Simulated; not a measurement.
**Na2Ta2Ge2O9: a short molecular-dynamics run**

A trajectory of Na2Ta2Ge2O9, a defect cell with 15 atoms that was not relaxed first: 20 steps of 0.5 fs at constant energy, with velocities drawn for 300 K.

Program: an electronic-structure code. Level of theory: DFT PBE, plane waves, PAW, scalar-relativistic, no spin polarisation. These are calculated values, not measurements.

## Step 1: Starting point

The cell holds 15 atoms (Ge2Na2O9Ta2): a = 5.627 Å, b = 5.792 Å, c = 7.441 Å, α = 76.53°, β = 74.33°, γ = 105.51°.

Coordinates:

```cif
data_structure
_symmetry_space_group_name_H-M 'P 1'
_symmetry_Int_Tables_number 1
_cell_length_a 5.6268
_cell_length_b 5.7915
_cell_length_c 7.4410
_cell_angle_alpha 76.529
_cell_angle_beta 74.331
_cell_angle_gamma 105.509
_cell_volume 212.46
loop_
_atom_site_label
_atom_site_type_symbol
_atom_site_fract_x
_atom_site_fract_y
_atom_site_fract_z
_atom_site_occupancy
Na1 Na 0.32057 0.66709 0.25509 1
Na2 Na 0.67581 0.32587 0.74685 1
Ta1 Ta 0.00801 0.00995 0.99513 1
Ta2 Ta 0.99897 0.00588 0.49715 1
Ge1 Ge 0.31683 0.67661 0.74367 1
Ge2 Ge 0.69163 0.31889 0.24853 1
O1 O 0.06433 0.91903 0.25432 1
O2 O 0.94544 0.06438 0.74889 1
O3 O 0.24021 0.36159 0.92001 1
O4 O 0.36980 0.25033 0.41995 1
O5 O 0.75564 0.62595 0.07902 1
O6 O 0.28673 0.88719 0.89606 1
O7 O 0.10443 0.70396 0.61102 1
O8 O 0.69447 0.11035 0.11888 1
O9 O 0.89082 0.30548 0.38450 1
```

## Step 2: The run

The input, input.yaml:

```yaml
crystal:
  lattice:
    - [3.388031, 4.492035, -0.06395]
    - [3.523164, -4.595718, 0.091782]
    - [3.117, 0.070167, -6.756327]
  atoms:
    - { symbol: Na, position: [0.32057, 0.667091, 0.255088] }
    - { symbol: Na, position: [0.675814, 0.325873, 0.746846] }
    - { symbol: Ta, position: [0.008015, 0.00995, 0.99513] }
    - { symbol: Ta, position: [0.998973, 0.005882, 0.497153] }
    - { symbol: Ge, position: [0.316828, 0.676612, 0.743671] }
    - { symbol: Ge, position: [0.691628, 0.318892, 0.248533] }
    - { symbol: O, position: [0.064332, 0.919028, 0.254324] }
    - { symbol: O, position: [0.945435, 0.064376, 0.748895] }
    - { symbol: O, position: [0.240208, 0.36159, 0.920008] }
    - { symbol: O, position: [0.369803, 0.25033, 0.419945] }
    - { symbol: O, position: [0.755636, 0.625946, 0.079021] }
    - { symbol: O, position: [0.286733, 0.887194, 0.896059] }
    - { symbol: O, position: [0.104426, 0.703958, 0.611023] }
    - { symbol: O, position: [0.694466, 0.110349, 0.118878] }
    - { symbol: O, position: [0.890817, 0.30548, 0.384502] }
kpoints:
  mp_grid: { grid: [3, 3, 2] }
magnetization:
  spin_polarized: false
scf:
  occupations: { method: fermi_dirac, width: 0.05 }
hamiltonian:
  pseudopotentials: { kind: paw }
  xc: pbe
basis:
  ecutwfc: 420
md:
  timestep: 0.5
  n_steps: 20
  ensemble: nve
  temperature: 300.0
  initial_velocities: maxwell_boltzmann
  seed: 203730
```

On the command line:

```bash
> dft run input.yaml --threads 2 --pin off --max-ram 2560MiB --backend cpu --events-out ev --progress --plain --runs-dir out
```

The program printed, cut to the lines that bear on the results:

```text
Warning: md: disabling space-group detection — thermal motion breaks the input geometry's symmetry, so no spatial operation reduces the k-mesh or symmetrises the density; time reversal is kept, so that k and −k are solved as one point where they differ and the mesh holds both, and exact [...]
Warning: RAYON_NUM_THREADS=2 ignored (pool sized by the plan → 2); use --threads N
[...]
Pseudopotentials: kind: paw
Pseudopotential: Na, paw, valence charge 9, recommended cutoff 420 eV (normal), Na.paw
Pseudopotential: Ta, paw, valence charge 13, recommended cutoff 420 eV (normal), Ta.paw
Pseudopotential: Ge, paw, valence charge 14, recommended cutoff 420 eV (normal), Ge.paw
Pseudopotential: O, paw, valence charge 6, recommended cutoff 420 eV (normal), O.paw
Functional definition: PBE
[...]
Crystal: 15 atoms, lattice volume = 212.457 Å³
Basis set: ecut = 420 eV, 4179 PW (Γ), exchange–correlation on 80×80×100 points (8 copies of the dense FFT grid, shifted against one another)
Bands: 78, of which v1, the nominal top of the filled ones, is band 63 counted from 1 (62 counted from 0)
Symmetry: 1 space group operations
k-points: 10 of 18 (time reversal used)
[...]
SCF iter   1: F=—  HF=-36543.740725 eV  |F-HF|=—  |Δ(HF+E_count)|=         —  Δρ=3.65e-3  dr2=3.59e-2  ethr=1.77e-3  ⟨swp⟩=6.0  Hψ=3059  notcnv=0  defer=15
[...]
md step     0: t =     0.00 fs  T =   300.0 K  F+E_penalty+E_count = -36543.73721381 eV  E_kin = 0.542892 eV  conserved = -36543.19432181 eV  (10 SCF iters)
[...]
md step     4: t =     2.00 fs  T =   326.5 K  F+E_penalty+E_count = -36543.78524965 eV  E_kin = 0.590850 eV  conserved = -36543.19439964 eV  (7 SCF iters)
[...]
md step     5: t =     2.50 fs  T =   336.1 K  F+E_penalty+E_count = -36543.80270547 eV  E_kin = 0.608280 eV  conserved = -36543.19442522 eV  (2 SCF iters)
[...]
SCF iter   2: F=-36543.821552 eV  HF=-36543.821552 eV  |F-HF|=6.46e-9  |Δ(HF+E_count)|=   1.19e-8  Δρ=3.99e-6  dr2=1.02e-8  ethr=1.19e-11  ⟨swp⟩=3.0  Hψ=3029  notcnv=0
[...]
```

## Step 3: More of the same log

The log, continued, cut to the lines that bear on the results:

```text
md step     6: t =     3.00 fs  T =   346.5 K  F+E_penalty+E_count = -36543.82155203 eV  E_kin = 0.627100 eV  conserved = -36543.19445200 eV  (2 SCF iters)
[...]
md step     9: t =     4.50 fs  T =   380.0 K  F+E_penalty+E_count = -36543.88211439 eV  E_kin = 0.687584 eV  conserved = -36543.19453014 eV  (2 SCF iters)
[...]
md step    12: t =     6.00 fs  T =   412.0 K  F+E_penalty+E_count = -36543.94020643 eV  E_kin = 0.745619 eV  conserved = -36543.19458766 eV  (2 SCF iters)
[...]
md step    15: t =     7.50 fs  T =   438.1 K  F+E_penalty+E_count = -36543.98740363 eV  E_kin = 0.792790 eV  conserved = -36543.19461321 eV  (3 SCF iters)
[...]
md step    18: t =     9.00 fs  T =   456.0 K  F+E_penalty+E_count = -36544.01976180 eV  E_kin = 0.825159 eV  conserved = -36543.19460327 eV  (2 SCF iters)
[...]
md step    20: t =    10.00 fs  T =   463.5 K  F+E_penalty+E_count = -36544.03339696 eV  E_kin = 0.838818 eV  conserved = -36543.19457909 eV  (7 SCF iters)
SCF converged after 7 iterations
Free energy (F): -36544.033397 eV
[...]
E sigma→0 (E₀):  -36544.033397 eV
Entropy (-TS):   -0.000000 eV (-0.000 meV/atom)
Fermi energy:    7.561030 eV
[...]
--- Forces (eV/Å), atoms counted from 1 ---
  atom   1  Na    -0.01839952    -0.10200635     0.08555550
  atom   2  Na    -0.12096644     0.04232645    -0.14363790
  atom   3  Ta     0.09543323     1.43346046     0.23696256
  atom   4  Ta     1.42714219     1.59676529     0.39304310
  atom   5  Ge     1.39578792     1.45025456     1.70883654
  atom   6  Ge     0.22588438    -1.11222925     1.01745121
  atom   7  O     -0.79133100    -0.42433327     0.84197106
  atom   8  O      0.22090576    -0.98354885    -1.42084578
[...]
--- MD trajectory: 20 steps, t = 0.0 → 10.0 fs ---
  final state: T = 463.5 K   F+E_penalty+E_count = -36544.03339696 eV   E_kin = 0.838818 eV
  conserved energy: peak-to-peak 2.918e-4 eV (1.945e-5 eV/atom) over 10.0 fs
```

It took 1.8 min on 2 threads of Arm Neoverse V1, shared host; peak memory 0.62 GiB.

## Step 4: The trajectory

One step in 2; energies are changes from step 0; msd is the mean square displacement from the start, the centre of mass held:

```csv
time (fs),T (K),potential energy change (meV/atom),total energy change (meV/atom),msd O (Å²),msd Na (Å²),msd Ge (Å²),msd Ta (Å²)
0.0,300,0.0,0.00,0.000,0.000,0.000,0.000
1.0,310,-1.3,0.00,0.000,0.000,0.000,0.000
2.0,327,-3.2,-0.01,0.000,0.000,0.000,0.000
3.0,347,-5.6,-0.01,0.001,0.000,0.000,0.000
4.0,369,-8.3,-0.01,0.001,0.000,0.000,0.000
5.0,391,-11.0,-0.02,0.002,0.001,0.000,0.000
6.0,412,-13.5,-0.02,0.002,0.001,0.000,0.000
7.0,430,-15.7,-0.02,0.003,0.001,0.000,0.000
8.0,445,-17.5,-0.02,0.004,0.002,0.000,0.000
9.0,456,-18.8,-0.02,0.005,0.002,0.000,0.000
10.0,464,-19.7,-0.02,0.007,0.003,0.000,0.000
```

time (fs), T (K) and a bar:
```
      0.0        300 
      0.5        304 #
      1.0        310 ##
      1.5        318 ###
      2.0        327 #####
      2.5        336 #######
      3.0        347 #########
      3.5        357 ###########
      4.0        369 #############
      4.5        380 ###############
      5.0        391 #################
      5.5        402 ###################
      6.0        412 #####################
      6.5        422 ######################
      7.0        430 ########################
      7.5        438 #########################
      8.0        445 ###########################
      8.5        451 ############################
      9.0        456 #############################
      9.5        460 #############################
     10.0        464 ##############################
```

## Step 5: Snapshots as a file

Positions (Å) and forces (eV/Å):

```xyz
15
Lattice="3.388 4.492 -0.064 3.523 -4.596 0.092 3.117 0.070 -6.756" Properties=species:S:1:pos:R:3:forces:R:3 pbc="T T T" time_fs=1.5 T=318 dE=-0.0324
Na    4.233   -1.603   -1.684    0.057    0.087    0.177
Na    5.769    1.588   -5.049   -0.051   -0.001   -0.203
Ta    3.162    0.058   -6.724   -0.536    0.878   -0.524
Ta    4.957    4.496   -3.423    1.815    1.734    0.829
Ge    5.775   -1.633   -4.982    2.815    1.828    0.788
Ge    4.241    1.658   -1.694   -0.054   -2.612    1.615
O     4.255   -3.918   -1.644    0.062   -0.941   -1.104
O     5.763    4.006   -5.109   -0.687   -0.842    0.222
O     4.964   -0.509   -6.196   -0.668   -0.081   -0.206
O     3.452    0.539   -2.836   -1.559   -0.592   -0.424
O     5.013    0.506   -0.527    0.323    0.079   -0.797
O     6.878   -2.721   -5.983    0.211    0.037   -0.136
O     4.735   -2.729   -4.077   -1.504   -2.207    0.887
O     3.105    2.632   -0.839   -0.990    0.837    0.516
O     5.294    2.624   -2.632    0.766    1.796   -1.639
15
Lattice="3.388 4.492 -0.064 3.523 -4.596 0.092 3.117 0.070 -6.756" Properties=species:S:1:pos:R:3:forces:R:3 pbc="T T T" time_fs=3.0 T=347 dE=-0.0843
Na    4.236   -1.599   -1.684    0.047    0.065    0.167
Na    5.773    1.586   -5.040   -0.064    0.002   -0.191
Ta    3.159    0.057   -6.724   -0.432    1.012   -0.418
Ta    4.958    4.497   -3.423    1.738    1.721    0.797
Ge    5.776   -1.631   -4.981    2.660    1.829    0.934
Ge    4.240    1.657   -1.694   -0.026   -2.418    1.644
O     4.262   -3.920   -1.650   -0.056   -0.876   -0.808
O     5.762    4.008   -5.103   -0.525   -0.877   -0.037
O     4.971   -0.501   -6.195   -0.804   -0.062   -0.248
O     3.457    0.538   -2.834   -1.554   -0.561   -0.425
O     5.016    0.489   -0.530    0.244    0.273   -0.870
O     6.866   -2.715   -5.975    0.309   -0.165   -0.321
O     4.730   -2.737   -4.082   -1.425   -2.076    0.840
O     3.097    2.644   -0.840   -0.732    0.544    0.364
O     5.297    2.625   -2.639    0.621    1.590   -1.428
15
Lattice="3.388 4.492 -0.064 3.523 -4.596 0.092 3.117 0.070 -6.756" Properties=species:S:1:pos:R:3:forces:R:3 pbc="T T T" time_fs=4.5 T=380 dE=-0.1449
Na    4.238   -1.595   -1.685    0.036    0.037    0.153
Na    5.776    1.584   -5.030   -0.076    0.006   -0.178
Ta    3.157    0.055   -6.725   -0.324    1.134   -0.292
Ta    4.961    4.498   -3.424    1.657    1.705    0.744
Ge    5.778   -1.629   -4.980    2.442    1.791    1.112
Ge    4.239    1.656   -1.693    0.020   -2.164    1.597
O     4.268   -3.923   -1.659   -0.197   -0.796   -0.471
O     5.759    4.009   -5.097   -0.352   -0.908   -0.335
O     4.978   -0.492   -6.194   -0.920   -0.051   -0.283
O     3.461    0.535   -2.833   -1.503   -0.497   -0.395
O     5.018    0.472   -0.534    0.160    0.460   -0.929
O     6.855   -2.710   -5.968    0.405   -0.358   -0.503
O     4.723   -2.748   -4.087   -1.299   -1.872    0.739
O     3.087    2.657   -0.841   -0.467    0.220    0.193
O     5.300    2.629   -2.648    0.416    1.292   -1.152
15
Lattice="3.388 4.492 -0.064 3.523 -4.596 0.092 3.117 0.070 -6.756" Properties=species:S:1:pos:R:3:forces:R:3 pbc="T T T" time_fs=5.5 T=402 dE=-0.1845
Na    4.239   -1.592   -1.685    0.028    0.016    0.142
Na    5.778    1.582   -5.024   -0.084    0.011   -0.170
Ta    3.155    0.055   -6.725   -0.249    1.207   -0.200
Ta    4.962    4.499   -3.424    1.604    1.692    0.696
Ge    5.779   -1.627   -4.979    2.270    1.748    1.238
Ge    4.238    1.654   -1.693    0.058   -1.975    1.530
O     4.273   -3.926   -1.664   -0.300   -0.735   -0.231
O     5.757    4.008   -5.093   -0.234   -0.927   -0.546
O     4.981   -0.486   -6.194   -0.984   -0.050   -0.301
O     3.462    0.533   -2.832   -1.447   -0.436   -0.361
O     5.020    0.461   -0.537    0.103    0.580   -0.961
O     6.848   -2.706   -5.963    0.467   -0.478   -0.620
O     4.717   -2.757   -4.089   -1.196   -1.702    0.649
O     3.081    2.666   -0.841   -0.293   -0.005    0.074
O     5.302    2.632   -2.654    0.258    1.054   -0.941
15
Lattice="3.388 4.492 -0.064 3.523 -4.596 0.092 3.117 0.070 -6.756" Properties=species:S:1:pos:R:3:forces:R:3 pbc="T T T" time_fs=7.0 T=430 dE=-0.2360
Na    4.241   -1.587   -1.685    0.014   -0.020    0.124
Na    5.781    1.580   -5.015   -0.096    0.019   -0.158
Ta    3.153    0.053   -6.726   -0.135    1.303   -0.055
Ta    4.965    4.501   -3.424    1.532    1.668    0.610
Ge    5.782   -1.624   -4.977    1.987    1.663    1.425
Ge    4.238    1.651   -1.691    0.120   -1.680    1.388
O     4.279   -3.931   -1.673   -0.465   -0.635    0.139
O     5.754    4.007   -5.088   -0.063   -0.952   -0.864
O     4.986   -0.478   -6.193   -1.058   -0.057   -0.318
O     3.462    0.530   -2.832   -1.336   -0.326   -0.292
O     5.023    0.445   -0.544    0.013    0.750   -0.997
O     6.837   -2.702   -5.957    0.549   -0.636   -0.782
O     4.707   -2.772   -4.092   -1.022   -1.409    0.490
O     3.070    2.679   -0.841   -0.046   -0.346   -0.104
O     5.306    2.638   -2.666    0.006    0.657   -0.605
15
Lattice="3.388 4.492 -0.064 3.523 -4.596 0.092 3.117 0.070 -6.756" Properties=species:S:1:pos:R:3:forces:R:3 pbc="T T T" time_fs=8.5 T=451 dE=-0.2734
Na    4.243   -1.582   -1.685   -0.002   -0.060    0.105
Na    5.784    1.578   -5.006   -0.108    0.030   -0.149
Ta    3.151    0.052   -6.727   -0.019    1.379    0.093
Ta    4.967    4.502   -3.424    1.472    1.637    0.507
Ge    5.785   -1.620   -4.974    1.689    1.562    1.587
Ge    4.237    1.648   -1.689    0.178   -1.388    1.212
O     4.284   -3.937   -1.682   -0.632   -0.530    0.504
O     5.751    4.004   -5.084    0.092   -0.971   -1.163
O     4.989   -0.470   -6.193   -1.103   -0.077   -0.321
O     3.460    0.526   -2.832   -1.198   -0.197   -0.209
O     5.026    0.431   -0.551   -0.079    0.906   -1.019
O     6.828   -2.698   -5.952    0.613   -0.761   -0.920
O     4.696   -2.789   -4.094   -0.838   -1.084    0.312
O     3.060    2.692   -0.841    0.177   -0.680   -0.275
O     5.310    2.645   -2.678   -0.244    0.234   -0.264
15
Lattice="3.388 4.492 -0.064 3.523 -4.596 0.092 3.117 0.070 -6.756" Properties=species:S:1:pos:R:3:forces:R:3 pbc="T T T" time_fs=10.0 T=464 dE=-0.2962
Na    4.246   -1.578   -1.685   -0.018   -0.102    0.086
Na    5.787    1.576   -4.997   -0.121    0.042   -0.144
Ta    3.148    0.052   -6.728    0.095    1.433    0.237
Ta    4.970    4.504   -3.424    1.427    1.597    0.393
Ge    5.789   -1.616   -4.972    1.396    1.450    1.709
Ge    4.236    1.644   -1.687    0.226   -1.112    1.017
O     4.289   -3.944   -1.690   -0.791   -0.424    0.842
O     5.748    3.999   -5.082    0.221   -0.984   -1.421
O     4.990   -0.461   -6.194   -1.115   -0.110   -0.309
O     3.457    0.522   -2.832   -1.042   -0.058   -0.119
O     5.028    0.417   -0.560   -0.170    1.043   -1.025
O     6.819   -2.696   -5.948    0.655   -0.844   -1.026
O     4.683   -2.807   -4.095   -0.658   -0.743    0.128
O     3.050    2.704   -0.842    0.371   -0.995   -0.432
O     5.314    2.653   -2.690   -0.476   -0.193    0.064
```

## Step 6: Results

```
                             quantity                                     value
                               length                        20 steps of 0.5 fs
     temperature, first and last step                             300 and 464 K
             temperature, second half             mean 434 K, from 391 to 464 K
        potential energy, second half               -16 meV/atom from the start
   largest change of the total energy                             0.02 meV/atom
mean square displacement, second half  O 0.004, Na 0.002, Ge 0.000, Ta 0.000 Å²
```

In words: The temperature starts at 300 K and averages 434 K in the second half, where it still rises, from 391 to 464 K; the start was no minimum (force components up to 2.9 eV/Å), and the potential energy that it sheds (16 meV/atom) turns into motion. The total energy strays from its start by at most 0.02 meV/atom, under 0.1 % of the mean kinetic energy, so a step of 0.5 fs is short enough over this time. No atom gets farther than 0.11 Å from its start, with the drift of the whole removed, against a typical distance of 1.8 Å between sites at the start. 10 fs on 15 atoms is far too short and small for converged averages. The k-mesh is coarse for this cell.
